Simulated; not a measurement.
# Rb2ScS2: one candidate structure, part 2 of 2

Aim: relax Rb2ScS2 from this start, ThCr2Si2 type (I4/mmm, No. 139), and see where it ends.

DFT PBE, scalar-relativistic, plane waves, PAW. Earlier steps stand in the parts before.

### Step 4. Full relaxation

input.yaml reads:

```yaml
crystal:
  lattice:
    - [-2.0904002977, 2.0904002977, 7.7036160423]
    - [2.0904002977, -2.0904002977, 7.7036160423]
    - [2.0904002977, 2.0904002977, -7.7036160423]
  atoms:
    - { symbol: Rb, position: [0.25, 0.75, 0.5] }
    - { symbol: Rb, position: [0.75, 0.25, 0.5] }
    - { symbol: Sc, position: [0.0, 0.0, 0.0] }
    - { symbol: S, position: [0.5982839178, 0.5982839178, 0.0] }
    - { symbol: S, position: [0.4017160822, 0.4017160822, 0.0] }
basis:
  ecutwfc: 420
kpoints:
  mp_grid: { grid: [12, 12, 12] }
hamiltonian:
  xc: pbe
scf:
  occupations: { method: gaussian, width: 0.1 }
output:
  forces: true
  stress: true
  eigenvalues: true
relax:
  adjacent_minimum: "off"
  f_tol: 0.01
  max_steps: 80
  cell: { stress_tol: 0.05 }
```

Started as:

```
dft run input.yaml --threads 1 --pin off --max-ram 2560MiB --backend cpu --events-out ev --progress --plain --runs-dir out
```

Standard output:

```text
Warning: RAYON_NUM_THREADS=1 ignored (pool sized by the plan → 1); use --threads N
basis.fft_grid_basis auto: the FFT boxes are laid along the combinations [[1, 0, 1], [0, 1, 1], [0, 0, 1]] of the cell's own vectors, 4.181, 4.181 and 8.251 Å long. The dense box has 30×30×60 points. Along the cell's own vectors, as sized, it would have 60×60×60, 4.00 times as many. Of the 16 symmetry operations that the crystal satisfies within crystal.symmetry.tolerance (time reversal apart; of a slab, those that keep its plane) the dense box along the cell's own vectors carries 16, and the one as laid loses 12 of those. basis.fft_grid_basis: typed keeps the cell's own vectors: state it where this run's energies or levels are differenced outside the engine with another run's, or held beside a run that keeps those vectors.
Engine: dft, aarch64-unknown-linux-gnu
Pseudopotentials: kind: paw
Pseudopotential: Rb, paw, valence charge 9, recommended cutoff 420 eV (normal), Rb.paw
Pseudopotential: Sc, paw, valence charge 11, recommended cutoff 420 eV (normal), Sc.paw
Pseudopotential: S, paw, valence charge 6, recommended cutoff 420 eV (normal), S.paw
Functional definition: PBE
  parameter kappa = 0.804
  parameter beta = 0.06672455060314922
  exchange = pbe_x(kappa = kappa, mu = beta*pi^2/3)
  correlation = pbe_c(beta = beta)
Crystal: 5 atoms, lattice volume = 134.652 Å³
Basis set: ecut = 420 eV, 2589 PW (Γ), FFT grids on a1+a3, a2+a3, a3, exchange–correlation on 60×60×120 points (8 copies of the dense FFT grid, shifted against one another)
Bands: 26, of which v1, the nominal top of the filled ones, is band 21 counted from 1 (20 counted from 0)
Symmetry: 16 space group operations
Space group: I4/mmm (ITA 139), of the structure as read, at distance tolerance 5.1e-5 Å
k-points: 163 of 1728
Non-local potential: Rb, projectors of the file, l = 0: 3, l = 1: 2, l = 2: 2
Non-local potential: Sc, projectors of the file, l = 0: 3, l = 1: 2, l = 2: 3, l = 3: 1
Non-local potential: S, projectors of the file, l = 0: 2, l = 1: 2, l = 2: 2
PAW form: soft (Blöchl's): semilocal exchange-correlation on the pseudo side does not see the compensation charge
PAW one-centre angular grid: Rb, 110 points (default); XC on 64 Gauss nodes
PAW one-centre angular grid: Sc, 590 points (default); XC on 64 Gauss nodes
PAW one-centre angular grid: S, 110 points (default); XC on 64 Gauss nodes
Initial density: superposition of atomic densities (neutral atoms: chi_scale 0, normalization atom), corrected by the library's trained network
Initial wavefunctions: pseudopotential atomic-orbital guess
Functional: x = pbe(κ = 0.804, μ = 0.2195149727645171), c = pbe(β = 0.06672455060314922)
SCF iter   1: F=—  HF=-10475.922840 eV  |F-HF|=—  |Δ(HF+E_count)|=         —  Δρ=4.49e-3  dr2=9.30e-2  ethr=1.77e-3  ⟨swp⟩=7.8  Hψ=21392  notcnv=0
preconditioner: auto → Kerker (q_TF=auto, 2.238 Å⁻¹)  [metal: Δε(μ)=0.002 eV  Ē_g=9.242 eV  σ=0.100 eV  W_gap=0.01  n_scr=24 (ndim 8)  ℏωp=17.2 eV  f_vac=0.000  D(μ)=7.85/eV (n_scr^D=78)]
SCF iter   2: F=—  HF=-10475.910193 eV  |F-HF|=—  |Δ(HF+E_count)|=   1.26e-2  Δρ=2.47e-3  dr2=4.10e-2  ethr=2.27e-4  ⟨swp⟩=1.5  Hψ=5650  notcnv=0  defer=19
SCF iter   3: F=—  HF=-10475.901583 eV  |F-HF|=—  |Δ(HF+E_count)|=   8.61e-3  Δρ=7.70e-4  dr2=3.31e-3  ethr=1.00e-4  ⟨swp⟩=2.0  Hψ=5185  notcnv=0  defer=19
SCF iter   4: F=—  HF=-10475.900878 eV  |F-HF|=—  |Δ(HF+E_count)|=   7.06e-4  Δρ=2.61e-4  dr2=2.52e-4  ethr=8.06e-6  ⟨swp⟩=2.0  Hψ=5203  notcnv=0  defer=19
SCF iter   5: F=—  HF=-10475.900854 eV  |F-HF|=—  |Δ(HF+E_count)|=   2.39e-5  Δρ=8.07e-5  dr2=2.22e-5  ethr=6.15e-7  ⟨swp⟩=2.0  Hψ=5251  notcnv=0  defer=19
SCF iter   6: F=—  HF=-10475.900942 eV  |F-HF|=—  |Δ(HF+E_count)|=   8.87e-5  Δρ=3.69e-5  dr2=2.18e-6  ethr=5.42e-8  ⟨swp⟩=3.0  Hψ=7916  notcnv=0  defer=87
SCF iter   7: F=—  HF=-10475.900943 eV  |F-HF|=—  |Δ(HF+E_count)|=   1.88e-7  Δρ=1.01e-5  dr2=2.21e-7  ethr=5.31e-9  ⟨swp⟩=2.3  Hψ=6396  notcnv=0  defer=89
SCF iter   8: F=-10475.900943 eV  HF=-10475.900943 eV  |F-HF|=5.72e-9  |Δ(HF+E_count)|=   4.31e-8  Δρ=2.59e-6  dr2=1.16e-8  ethr=2.44e-10  ⟨swp⟩=8.6  Hψ=18589  notcnv=0
SCF 1 converged in 8 iterations: F = -10475.900943 eV  dr2 = 1.16e-8
relax step   1: F+E_penalty+E_count = -10475.90094266 eV  Δ(F+E_penalty+E_count) = +0.000e0 eV  max|allowed force component| = 8.907e-3 eV/Å  Δτ_max = 0.0000 Å  P = +0.182 GPa  Ω = 134.652 Å³  (8 SCF iters, dr2 threshold 1.00e-7 eV, accepted)
Crystal: 5 atoms, lattice volume = 135.311 Å³
Initial density: handed on by an earlier stage of this run
Initial wavefunctions: those handed on with the density
iter 1 solved again at ethr=5.87e-6 eV; its pass at ethr=3.10e-3 eV (dr2=2.41e-3 eV) is discarded
SCF iter   1: F=—  HF=-10475.901735 eV  |F-HF|=—  |Δ(HF+E_count)|=         —  Δρ=5.97e-4  dr2=2.38e-3  ethr=5.87e-6  ⟨swp⟩=2.0  Hψ=22417  notcnv=0
preconditioner: auto → Kerker (q_TF=auto, 2.236 Å⁻¹)  [metal: Δε(μ)=0.001 eV  Ē_g=9.114 eV  σ=0.100 eV  W_gap=0.01  n_scr=24 (ndim 8)  ℏωp=17.2 eV  f_vac=0.000  D(μ)=8.07/eV (n_scr^D=80)]
SCF iter   2: F=—  HF=-10475.901523 eV  |F-HF|=—  |Δ(HF+E_count)|=   2.12e-4  Δρ=2.82e-4  dr2=8.28e-4  ethr=5.81e-6  ⟨swp⟩=1.1  Hψ=4255  notcnv=0
SCF iter   3: F=—  HF=-10475.901386 eV  |F-HF|=—  |Δ(HF+E_count)|=   1.37e-4  Δρ=9.36e-5  dr2=1.16e-4  ethr=2.02e-6  ⟨swp⟩=1.8  Hψ=4652  notcnv=0
SCF iter   4: F=—  HF=-10475.901447 eV  |F-HF|=—  |Δ(HF+E_count)|=   6.16e-5  Δρ=5.45e-5  dr2=8.69e-6  ethr=2.84e-7  ⟨swp⟩=2.0  Hψ=5252  notcnv=0
SCF iter   5: F=—  HF=-10475.901445 eV  |F-HF|=—  |Δ(HF+E_count)|=   2.25e-6  Δρ=1.86e-5  dr2=9.07e-7  ethr=2.12e-8  ⟨swp⟩=2.0  Hψ=7599  notcnv=0
SCF iter   6: F=-10475.901445 eV  HF=-10475.901445 eV  |F-HF|=2.00e-8  |Δ(HF+E_count)|=   5.06e-8  Δρ=5.01e-6  dr2=6.78e-8  ethr=1.07e-9  ⟨swp⟩=6.0  Hψ=17817  notcnv=0
SCF 2 converged in 6 iterations: F = -10475.901445 eV  dr2 = 6.78e-8
relax step   2: F+E_penalty+E_count = -10475.90144498 eV  Δ(F+E_penalty+E_count) = -5.023e-4 eV  max|allowed force component| = 9.185e-3 eV/Å  Δτ_max = 0.0016 Å  P = -0.022 GPa  Ω = 135.311 Å³  energy of the carried Pulay correction = -2.477e-5 eV  (6 SCF iters, dr2 threshold 4.38e-7 eV, accepted)
Crystal: 5 atoms, lattice volume = 135.255 Å³
iter 1 solved again at ethr=2.91e-7 eV; its pass at ethr=3.10e-3 eV (dr2=1.20e-4 eV) is discarded
SCF iter   1: F=—  HF=-10475.901534 eV  |F-HF|=—  |Δ(HF+E_count)|=         —  Δρ=1.64e-4  dr2=1.12e-4  ethr=2.91e-7  ⟨swp⟩=3.0  Hψ=22621  notcnv=0
preconditioner: auto → Kerker (q_TF=auto, 2.236 Å⁻¹)  [metal: Δε(μ)=0.002 eV  Ē_g=9.125 eV  σ=0.100 eV  W_gap=0.01  n_scr=24 (ndim 8)  ℏωp=17.2 eV  f_vac=0.000  D(μ)=8.08/eV (n_scr^D=80)]
SCF iter   2: F=—  HF=-10475.901526 eV  |F-HF|=—  |Δ(HF+E_count)|=   8.07e-6  Δρ=7.87e-5  dr2=3.56e-5  ethr=2.73e-7  ⟨swp⟩=1.0  Hψ=4244  notcnv=0
SCF iter   3: F=—  HF=-10475.901611 eV  |F-HF|=—  |Δ(HF+E_count)|=   8.48e-5  Δρ=1.94e-5  dr2=3.92e-6  ethr=8.69e-8  ⟨swp⟩=2.0  Hψ=4777  notcnv=0
SCF iter   4: F=—  HF=-10475.901610 eV  |F-HF|=—  |Δ(HF+E_count)|=   8.56e-7  Δρ=1.04e-5  dr2=2.88e-7  ethr=9.56e-9  ⟨swp⟩=2.0  Hψ=5231  notcnv=0
iter 5 did not close the SCF: its close was put off for the readings that it lacked (scf_convergence_deferred on its scf_iter line)
SCF iter   5: F=-10475.901610 eV  HF=-10475.901610 eV  |F-HF|=5.80e-9  |Δ(HF+E_count)|=   4.69e-8  Δρ=2.83e-6  dr2=1.96e-8  ethr=7.03e-10  ⟨swp⟩=2.0  Hψ=7650  notcnv=0
SCF iter   6: F=-10475.901610 eV  HF=-10475.901610 eV  |F-HF|=2.23e-9  |Δ(HF+E_count)|=  6.88e-10  Δρ=9.54e-7  dr2=3.96e-9  ethr=4.77e-11  ⟨swp⟩=2.6  Hψ=13743  notcnv=0
SCF 3 converged in 6 iterations: F = -10475.901610 eV  dr2 = 3.96e-9
relax step   3: F+E_penalty+E_count = -10475.90161007 eV  Δ(F+E_penalty+E_count) = -1.651e-4 eV  max|allowed force component| = 2.212e-3 eV/Å  Δτ_max = 0.0007 Å  P = +0.009 GPa  Ω = 135.255 Å³  energy of the carried Pulay correction = -2.330e-5 eV  (6 SCF iters, dr2 threshold 7.47e-8 eV, accepted)
Initial wavefunctions: pseudopotential atomic-orbital guess (no wavefunctions were taken with the density)
iter 1 solved again at ethr=4.01e-7 eV; its pass at ethr=3.10e-3 eV (dr2=1.64e-4 eV) is discarded
SCF iter   1: F=—  HF=-10475.901541 eV  |F-HF|=—  |Δ(HF+E_count)|=         —  Δρ=4.06e-6  dr2=6.17e-9  ethr=4.01e-7  ⟨swp⟩=3.1  Hψ=33035  notcnv=0
eigensolver tolerance schedule: the retry pair's looser diagonalisation over-reported the residual by 26651.70 of it (diagonalisation noise at an unbounded share of the residual, at the tolerance the schedule requests for it); recorded, not acted on — ethr = c·dr2/N_el stays at c = 1.0e-1
preconditioner: auto → Kerker (q_TF=auto, 2.236 Å⁻¹)  [metal: Δε(μ)=0.002 eV  Ē_g=9.124 eV  σ=0.100 eV  W_gap=0.01  n_scr=24 (ndim 8)  ℏωp=17.2 eV  f_vac=0.000  D(μ)=8.09/eV (n_scr^D=80)]
SCF iter   2: F=—  HF=-10475.901633 eV  |F-HF|=—  |Δ(HF+E_count)|=   9.12e-5  Δρ=2.19e-6  dr2=4.27e-9  ethr=1.50e-11  ⟨swp⟩=4.0  Hψ=12099  notcnv=0
SCF iter   3: F=—  HF=-10475.901633 eV  |F-HF|=—  |Δ(HF+E_count)|=   1.49e-8  Δρ=1.05e-6  dr2=1.74e-9  ethr=1.04e-11  ⟨swp⟩=1.1  Hψ=4261  notcnv=0
SCF iter   4: F=—  HF=-10475.901633 eV  |F-HF|=—  |Δ(HF+E_count)|=   3.68e-9  Δρ=2.06e-7  dr2=2.81e-10  ethr=4.23e-12  ⟨swp⟩=1.5  Hψ=4409  notcnv=0
iter 5 did not close the SCF: its close was put off for the readings that it lacked (scf_convergence_deferred on its scf_iter line)
SCF iter   5: F=-10475.901633 eV  HF=-10475.901633 eV  |F-HF|=9.09e-12  |Δ(HF+E_count)|=  5.46e-12  Δρ=9.22e-8  dr2=2.81e-11  ethr=1.00e-12  ⟨swp⟩=2.0  Hψ=4534  notcnv=0
SCF iter   6: F=-10475.901633 eV  HF=-10475.901633 eV  |F-HF|=0.00e0  |Δ(HF+E_count)|=  1.82e-12  Δρ=2.37e-8  dr2=1.64e-12  ethr=1.00e-12  ⟨swp⟩=3.5  Hψ=15111  notcnv=0
SCF 4 converged in 6 iterations: F = -10475.901633 eV  dr2 = 1.64e-12
relax step   4: F+E_penalty+E_count = -10475.90163268 eV  Δ(F+E_penalty+E_count) = -2.261e-5 eV  max|allowed force component| = 2.221e-3 eV/Å  Δτ_max = 0.0000 Å  P = +0.009 GPa  Ω = 135.255 Å³  stress off target by 1.42e-2 GPa  SCF on the basis re-selected at this cell (its energy is not comparable with the rows above)  (6 SCF iters)
basis re-selected at this cell: Δ(F+E_penalty+E_count) = -2.261e-5 eV, ΔP = +0.000 GPa vs the last step (what re-selecting the basis moved, of the pressure what is left beyond the Pulay correction that the steps carried, after the strain that the cell walked since its last selection, with what the two solves' SCF thresholds leave and, on support functions, any second-order correction that the steps lacked; it is no measure of the basis error at this ecutwfc). This SCF's stress stands 1.42e-2 GPa from its target on what of the cell is left free (relax.cell.stress_tol is 5.00e-2 GPa) and its largest allowed force component is 2.22e-3 eV/Å (relax.f_tol is 1.00e-2 eV/Å): within both
SCF converged after 6 iterations
Free energy (F): -10475.901633 eV
Harris-Foulkes:  -10475.901633 eV  (|F-HF|=0.00e0)
Internal energy: -10475.861207 eV  (E = F + TS)
E sigma→0 (E₀):  -10475.881420 eV
Entropy (-TS):   -0.040426 eV (-8.085 meV/atom)
Fermi energy:    7.662194 eV
--- Per-component energies (eV) ---
  E_band       = -318.660277
  E_kinetic    = 860.349515
  E_local      = -2140.394951  (includes V_loc(G=0)·N_el)
  E_nonlocal   = 487.083254
  E_hartree    = 626.757257
  E_xc         = -560.933080
  E_vxc        = -579.591930  (∫ρ·V_xc dr)
  E_paw        = -7391.874351  (= ΣΔE_a)
  E_vpaw       = -199.620666  (= ΣTr[D̂ρ^β])
  E_aug_tail   = 0.000012  (compensation charges beyond the density's cutoff)
  E_ewald      = -2356.848862
  E_smearing   = -0.040426  (= −TS)
  E_closure    = 0.000000  (closes the sum)
  Σ components = -10475.901633   (vs F -10475.901633, Δ=0.00e0)
--- Forces (eV/Å), atoms counted from 1 ---
  atom   1  Rb     0.00000000     0.00000000     0.00000000
  atom   2  Rb    -0.00000000     0.00000000    -0.00000000
  atom   3  Sc     0.00000000     0.00000000     0.00000000
  atom   4  S      0.00000000     0.00000000     0.00222147
  atom   5  S     -0.00000000    -0.00000000    -0.00222147
  max |Σ_I F_I| component: 3.82e-17 eV/Å
--- Stress (GPa, compression-positive) ---
        0.014242       0.000000       0.000000
        0.000000       0.014242      -0.000000
        0.000000      -0.000000      -0.002114
  P = ⅓ Tr σ = 0.0088 GPa (0.088 kbar)
--- Band table (eV; the first three rows and the last of 163) ---
  k-point 0: bands = ["-43.7509", "-22.3313", "-22.3313", "-22.2700", "-21.5547", "-20.4577", "-6.5646", "-6.5646", "-6.0895", "-4.8994", "-4.3345", "-3.8266", "-3.8266", "-3.4565", "3.5729", "5.1835", "5.1835", "5.7361", "5.7864", "5.7864", "7.3404", "7.4202", "8.4328", "8.4482", "8.5922", "8.8813"]
  k-point 1: bands = ["-43.7508", "-22.3321", "-22.3320", "-22.2698", "-21.5199", "-20.4964", "-6.6314", "-6.3888", "-6.0237", "-4.9129", "-4.3766", "-4.0815", "-3.8015", "-3.4622", "3.6418", "4.8776", "5.1029", "5.6748", "5.7240", "5.8867", "7.5506", "7.6603", "8.4735", "8.5872", "8.6579", "8.6962"]
  k-point 2: bands = ["-43.7506", "-22.3341", "-22.3340", "-22.2694", "-21.4229", "-20.5995", "-6.7942", "-5.8917", "-5.8495", "-5.1597", "-4.4971", "-4.4886", "-3.7320", "-3.4867", "3.7786", "4.4056", "4.9137", "5.3941", "5.6187", "6.1450", "7.8060", "7.8680", "8.4402", "8.5755", "8.8827", "8.9085"]
  k-point 162: bands = ["-43.7509", "-22.3313", "-22.3313", "-22.2701", "-21.5546", "-20.4577", "-6.5646", "-6.5646", "-6.2133", "-4.3342", "-4.2574", "-4.0471", "-3.8266", "-3.8266", "3.7864", "5.4552", "5.4552", "5.4676", "5.4676", "5.8692", "7.1193", "7.3870", "8.4370", "8.6293", "8.8374", "8.8374"]
--- Relaxed structure (3 steps of the walk, 3 accepted, 1 SCFs on fresh bases) ---
  F+E_penalty+E_count = -10475.90163268 eV   max|allowed force component| = 2.221e-3 eV/Å   (the final SCF, on the basis selected at the relaxed cell)
  cell:  # Å, volume = 135.2554 Å³
    - [-2.0911436559047325, 2.0911436559047325, 7.732625517733812]
    - [2.0911436559047325, -2.0911436559047325, 7.732625517733812]
    - [2.0911436559047325, 2.0911436559047325, -7.732625517733812]
  atoms:
    - { symbol: Rb, position: [0.25000000000000006, 0.7499999999999998, 0.4999999999999999] }
    - { symbol: Rb, position: [0.7499999999999998, 0.25000000000000006, 0.4999999999999999] }
    - { symbol: Sc, position: [-1.4073938349629816e-21, -1.4073938349630117e-21, -2.864732858782094e-35] }
    - { symbol: S, position: [0.5983476071844035, 0.5983476071844035, -1.626562526307873e-35] }
    - { symbol: S, position: [0.4016523928155966, 0.4016523928155966, -4.103257052324882e-35] }
```

It took 2.2 min on 1 thread of Arm Neoverse V2, shared host; peak memory 0.7 GiB.

The steps of the relaxation:

```
step  E - E(step 1) (eV/cell)  largest force component (eV/Å)  pressure (GPa)  volume (Å³)
   1                   0.0000                          0.0089            0.18       134.65
   2                  -0.0005                          0.0092           -0.02       135.31
   3                  -0.0007                          0.0022            0.01       135.26
   4                  -0.0007                          0.0022            0.01       135.26
```

Step 1 is the start. Step 4 repeats the geometry before it on a plane-wave basis chosen anew for that cell, so its energy need not be comparable with the rows above.

Lengths and angles in the start's conventional setting:

|  | before | after | change |
| --- | --- | --- | --- |
| a (Å) | 4.181 | 4.182 | 0.0 % |
| b (Å) | 4.181 | 4.182 | 0.0 % |
| c (Å) | 15.407 | 15.465 | +0.4 % |
| volume (Å³/atom) | 26.93 | 27.05 | +0.4 % |
| shortest distance (Å) | 2.956 | 2.957 | 0.0 % |
| space group (0.01 Å) | I4/mmm | I4/mmm | same |

The run keeps the 16 symmetry operations of the start, so it could not have lowered the symmetry.

### Step 5. Changed: dr2_threshold 1.0e-06

input.yaml reads:

```yaml
crystal:
  lattice:
    - [-2.0911436559, 2.0911436559, 7.7326255177]
    - [2.0911436559, -2.0911436559, 7.7326255177]
    - [2.0911436559, 2.0911436559, -7.7326255177]
  atoms:
    - { symbol: Rb, position: [0.25, 0.75, 0.5] }
    - { symbol: Rb, position: [0.75, 0.25, 0.5] }
    - { symbol: Sc, position: [0.0, 0.0, 0.0] }
    - { symbol: S, position: [0.5983476072, 0.5983476072, 0.0] }
    - { symbol: S, position: [0.4016523928, 0.4016523928, 0.0] }
basis:
  ecutwfc: 420
kpoints:
  mp_grid: { grid: [12, 12, 12] }
hamiltonian:
  xc: pbe
scf:
  occupations: { method: gaussian, width: 0.1 }
  convergence: { dr2_threshold: 1.0e-06 }
output:
  forces: true
  eigenvalues: true
  stress: true
```

Started as:

```
dft run input.yaml --threads 1 --pin off --max-ram 2560MiB --backend cpu --events-out ev --progress --plain --runs-dir out
```

Standard output, cut to the lines that bear on the results:

```text
Warning: scf.convergence.dr2_threshold = 1e-6 eV is looser than this run's default, which is 1e-7 eV or tighter. The error in the forces grows as the threshold's square root, so leave the key out unless less accurate forces are enough
Warning: output.stress: scf.convergence.dr2_threshold = 1e-6 eV is looser than the 5e-10 eV advised for a printed stress (1e-10 eV for each atom of the cell: 5). What an SCF threshold leaves in a stress goes as its square root, and in the free energy as the threshold itself, and one [...]
Warning: RAYON_NUM_THREADS=1 ignored (pool sized by the plan → 1); use --threads N
[...]
Pseudopotentials: kind: paw
Pseudopotential: Rb, paw, valence charge 9, recommended cutoff 420 eV (normal), Rb.paw
Pseudopotential: Sc, paw, valence charge 11, recommended cutoff 420 eV (normal), Sc.paw
Pseudopotential: S, paw, valence charge 6, recommended cutoff 420 eV (normal), S.paw
Functional definition: PBE
[...]
Crystal: 5 atoms, lattice volume = 135.255 Å³
Basis set: ecut = 420 eV, 2589 PW (Γ), FFT grids on a1+a3, a2+a3, a3, exchange–correlation on 60×60×120 points (8 copies of the dense FFT grid, shifted against one another)
[...]
Symmetry: 16 space group operations
Space group: I4/mmm (ITA 139), of the structure as read, at distance tolerance 5.1e-5 Å
k-points: 163 of 1728
[...]
SCF iter   1: F=—  HF=-10475.922698 eV  |F-HF|=—  |Δ(HF+E_count)|=         —  Δρ=4.39e-3  dr2=8.95e-2  ethr=1.77e-3  ⟨swp⟩=7.8  Hψ=21387  notcnv=0
[...]
SCF iter   7: F=-10475.901633 eV  HF=-10475.901633 eV  |F-HF|=2.34e-9  |Δ(HF+E_count)|=   1.81e-7  Δρ=9.86e-6  dr2=2.13e-7  ethr=2.44e-9  ⟨swp⟩=8.6  Hψ=19308  notcnv=0
[...]
SCF converged after 7 iterations
Free energy (F): -10475.901633 eV
[...]
E sigma→0 (E₀):  -10475.881421 eV
Entropy (-TS):   -0.040423 eV (-8.085 meV/atom)
Fermi energy:    7.662195 eV
[...]
--- Forces (eV/Å), atoms counted from 1 ---
  atom   1  Rb    -0.00000000     0.00000000     0.00000000
  atom   2  Rb    -0.00000000     0.00000000     0.00000000
  atom   3  Sc     0.00000000     0.00000000     0.00000000
  atom   4  S      0.00000000    -0.00000000     0.00224938
  atom   5  S     -0.00000000     0.00000000    -0.00224938
[...]
--- Stress (GPa, compression-positive) ---
        0.013975       0.000000       0.000000
        0.000000       0.013975      -0.000000
       -0.000000       0.000000      -0.001769
  P = ⅓ Tr σ = 0.0087 GPa (0.087 kbar)
--- Band table (eV; the first three rows and the last of 163) ---
[... band rows left out ...]
[...]
```

Wall time 31 s (1 thread of Arm Neoverse V2, shared host); peak memory 0.66 GiB.

```tsv
run	ending	energy change	pressure (GPa)	gap (eV)	force (eV/Å)	cycles	time
step 4	converged	0	0.0	0.00	0.00	-	2.2 min
variant	converged	0.0 meV/atom	0.0	0.00	0.00	7	31 s
```

With the changed convergence setting the energy agrees within 0.5 meV/atom.

### Step 6. Results

This closing draws on all 2 parts. Changes of volume or cell count from the first structure of part 1.

Formation energies count from the elements, computed with the same settings in runs not shown here.

```
                          quantity                                                                       value
               cell (conventional)  a = 4.182 Å, b = 4.182 Å, c = 15.465 Å, α = 90.00°, β = 90.00°, γ = 90.00°
                       space group                                                            I4/mmm (No. 139)
                            volume                                                               27.05 Å³/atom
                   gap on the mesh                                                                none (metal)
formation energy from the elements                                                              -0.251 eV/atom
```

The space group stayed I4/mmm, and from the first guess the volume went from 28.12 to 27.05 Å³/atom. With -0.25 eV/atom it lies under the elements, which doesn't yet make it stable against other compounds of them. Spin polarisation is off in the runs that give these values; a magnetic solution could lie lower.
